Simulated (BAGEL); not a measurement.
# C2HF2Ga (SMILES C#[C][Ga]([F])[F]): HF/3-21G (density fitting with qzvpp-jkfit)

What is the vertical ionisation energy of C2HF2Ga at HF/3-21G (density fitting with qzvpp-jkfit)? 

The calculation is run with BAGEL 1.2.2.

5 further runs of the same task are left out: 2 that didn't finish, 3 set aside as unsound or not needed.

## Step 1: The system as given

C2HF2Ga has 6 atoms, charge 0, and is taken as a singlet. As SMILES, `C#[C][Ga]([F])[F]`. Geometry: relaxed at PBE0-D4/def2-TZVP.

Bond lengths: C1–C2 1.205 Å, C2–Ga3 1.875 Å, Ga3–F4 1.734 Å, Ga3–F5 1.734 Å, C1–H6 1.067 Å. Angles: C1–C2–Ga3 180.0°, C2–Ga3–F4 123.5°, C2–Ga3–F5 123.5°, F4–Ga3–F5 113.0°, C2–C1–H6 180.0°.

## Step 2: A single-point energy at HF/3-21G (density fitting with qzvpp-jkfit)

Input file job.json:

```json
{ "bagel" : [

{
  "title" : "molecule",
  "basis" : "3-21g",
  "df_basis" : "qzvpp-jkfit",
  "angstrom" : true,
  "geometry" : [
    { "atom" : "C", "xyz" : [   -0.242600,    0.981600,    1.587200 ] },
    { "atom" : "C", "xyz" : [   -0.087000,    0.352900,    0.570900 ] },
    { "atom" : "Ga", "xyz" : [    0.154500,   -0.624900,   -1.010200 ] },
    { "atom" : "F", "xyz" : [    0.241600,   -2.356000,   -1.061300 ] },
    { "atom" : "F", "xyz" : [    0.313800,    0.108300,   -2.573600 ] },
    { "atom" : "H", "xyz" : [   -0.380300,    1.538200,    2.487000 ] }
  ]
},
{
  "title" : "hf"
},
{
  "title" : "print",
  "file" : "orbitals.molden",
  "orbitals" : true
}

]}
```

On the command line:

```console
$ BAGEL_NUM_THREADS=1 BAGEL job.json > job.out
```

Output:

```text
* using 1 threads per process

  ===============================================================
  ===============================================================

  *** Geometry ***

  { "atom" : "C", "xyz" : [     -0.458448,      1.854955,      2.999373 ] },
  { "atom" : "C", "xyz" : [     -0.164406,      0.666884,      1.078845 ] },
  { "atom" : "Ga", "xyz" : [      0.291963,     -1.180890,     -1.909001 ] },
  { "atom" : "F", "xyz" : [      0.456558,     -4.452195,     -2.005566 ] },
  { "atom" : "F", "xyz" : [      0.592996,      0.204657,     -4.863399 ] },
  { "atom" : "H", "xyz" : [     -0.718663,      2.906777,      4.699749 ] },

  Number of auxiliary basis functions:      588

  Since a DF basis is specified, we compute 2- and 3-index integrals:
    o Being stored without compression. Storage requirement is 0.017 GB

  Number of basis functions:       60
  Number of electrons      :       62

    * METHOD: MOLECULE                             0.25

  *** RHF ***

  === Nuclear Repulsion ===
   326.8001056483

      * DIIS with orbital gradients will be used.

  === RHF iteration (3-21g) ===
      0      -2187.41339186          0.02674526           0.07
      1      -2187.57302778          0.01565965           0.07
      2      -2187.63326059          0.00138265           0.07
      3      -2187.63432240          0.00040844           0.07
      4      -2187.63438983          0.00017059           0.07
      5      -2187.63440218          0.00006705           0.07
      6      -2187.63440524          0.00003014           0.07
      7      -2187.63440630          0.00001180           0.07
      8      -2187.63440649          0.00000588           0.07
      9      -2187.63440653          0.00000303           0.07
     10      -2187.63440654          0.00000062           0.07
     11      -2187.63440655          0.00000023           0.07
     12      -2187.63440654          0.00000010           0.07
     13      -2187.63440654          0.00000003           0.07
     14      -2187.63440654          0.00000001           0.07
     15      -2187.63440654          0.00000000           0.07
    * SCF iteration converged.

    * Permanent dipole moment:
           (    0.183141,    -0.740874,    -1.198830) a.u.

    * METHOD: HF                                   1.28

    * METHOD: PRINT                                0.01

  ===============================================================
```

It took 1.7 s on 1 thread of Arm Neoverse V2, shared host.

## Step 3: The doublet cation, same level

Input file hf.json:

```json
{ "bagel": [

{
  "title": "molecule",
  "basis": "3-21g",
  "df_basis": "qzvpp-jkfit",
  "angstrom": "true",
  "geometry": [
    { "atom": "C", "xyz": [   -0.242600,    0.981600,    1.587200 ] },
    { "atom": "C", "xyz": [   -0.087000,    0.352900,    0.570900 ] },
    { "atom": "Ga", "xyz": [    0.154500,   -0.624900,   -1.010200 ] },
    { "atom": "F", "xyz": [    0.241600,   -2.356000,   -1.061300 ] },
    { "atom": "F", "xyz": [    0.313800,    0.108300,   -2.573600 ] },
    { "atom": "H", "xyz": [   -0.380300,    1.538200,    2.487000 ] }
  ]
},
{ "title": "uhf", "charge": 1, "nopen": 1 },
{ "title": "print", "file": "orbitals.molden", "orbitals": "true" }

]}
```

On the command line:

```console
$ BAGEL_NUM_THREADS=1 BAGEL hf.json > hf.out
```

Output:

```text
* using 1 threads per process

  ===============================================================
  ===============================================================

  *** Geometry ***

  { "atom" : "C", "xyz" : [     -0.458448,      1.854955,      2.999373 ] },
  { "atom" : "C", "xyz" : [     -0.164406,      0.666884,      1.078845 ] },
  { "atom" : "Ga", "xyz" : [      0.291963,     -1.180890,     -1.909001 ] },
  { "atom" : "F", "xyz" : [      0.456558,     -4.452195,     -2.005566 ] },
  { "atom" : "F", "xyz" : [      0.592996,      0.204657,     -4.863399 ] },
  { "atom" : "H", "xyz" : [     -0.718663,      2.906777,      4.699749 ] },

  Number of auxiliary basis functions:      588

  Since a DF basis is specified, we compute 2- and 3-index integrals:
    o Being stored without compression. Storage requirement is 0.017 GB

  Number of basis functions:       60
  Number of electrons      :       62

    * METHOD: MOLECULE                             0.24

  *** Open-shell HF ***

  === Nuclear Repulsion ===
   326.8001056483

      * DIIS with orbital gradients will be used.

  === UHF iteration (3-21g) ===
      0      -2186.98363024          0.05576934           0.13
      1      -2187.16279567          0.03611588           0.13
      2      -2187.21503093          0.02229871           0.13
      3      -2187.24553684          0.00113706           0.13
      4      -2187.24579174          0.00053807           0.14
      5      -2187.24583347          0.00015002           0.14
      6      -2187.24584350          0.00007283           0.14
      7      -2187.24584708          0.00004070           0.13
      8      -2187.24584922          0.00002829           0.13
      9      -2187.24585174          0.00001293           0.13
     10      -2187.24585326          0.00000391           0.13
     11      -2187.24585371          0.00000248           0.14
     12      -2187.24585425          0.00000142           0.13
     13      -2187.24585467          0.00000125           0.13
     14      -2187.24585531          0.00000097           0.13
     15      -2187.24585603          0.00000059           0.14
     16      -2187.24585604          0.00000026           0.14
     17      -2187.24585604          0.00000012           0.14
     18      -2187.24585605          0.00000004           0.14
     19      -2187.24585605          0.00000002           0.14
     20      -2187.24585605          0.00000001           0.14
    * SCF iteration converged.

    * S^2 (UHF) is 0.7532

    * Permanent dipole moment:
           (    0.640433,    -2.591567,    -4.191429) a.u.

    * METHOD: UHF                                  2.98

    * METHOD: PRINT                                0.01

  ===============================================================
```

Wall time 3.6 s (1 thread of Arm Neoverse V2, shared host).

## Step 4: Results

Level: HF/3-21G (density fitting with qzvpp-jkfit).

```
                                          quantity           value
                     singlet C2HF2Ga: total energy  -2187.63441 Eh
                    singlet C2HF2Ga: dipole moment          3.61 D
                      singlet C2HF2Ga: HOMO energy       -11.83 eV
                      singlet C2HF2Ga: LUMO energy         1.60 eV
                    singlet C2HF2Ga: HOMO–LUMO gap        13.43 eV
                      doublet cation: total energy  -2187.24586 Eh
                              doublet cation: ⟨S²⟩           0.753
vertical ionisation energy (to the doublet cation)       10.573 eV
```

The vertical ionisation energy comes to 10.57 eV (244 kcal/mol). The negative HOMO energy of the first species, 11.83 eV, lies 1.26 eV above that difference.
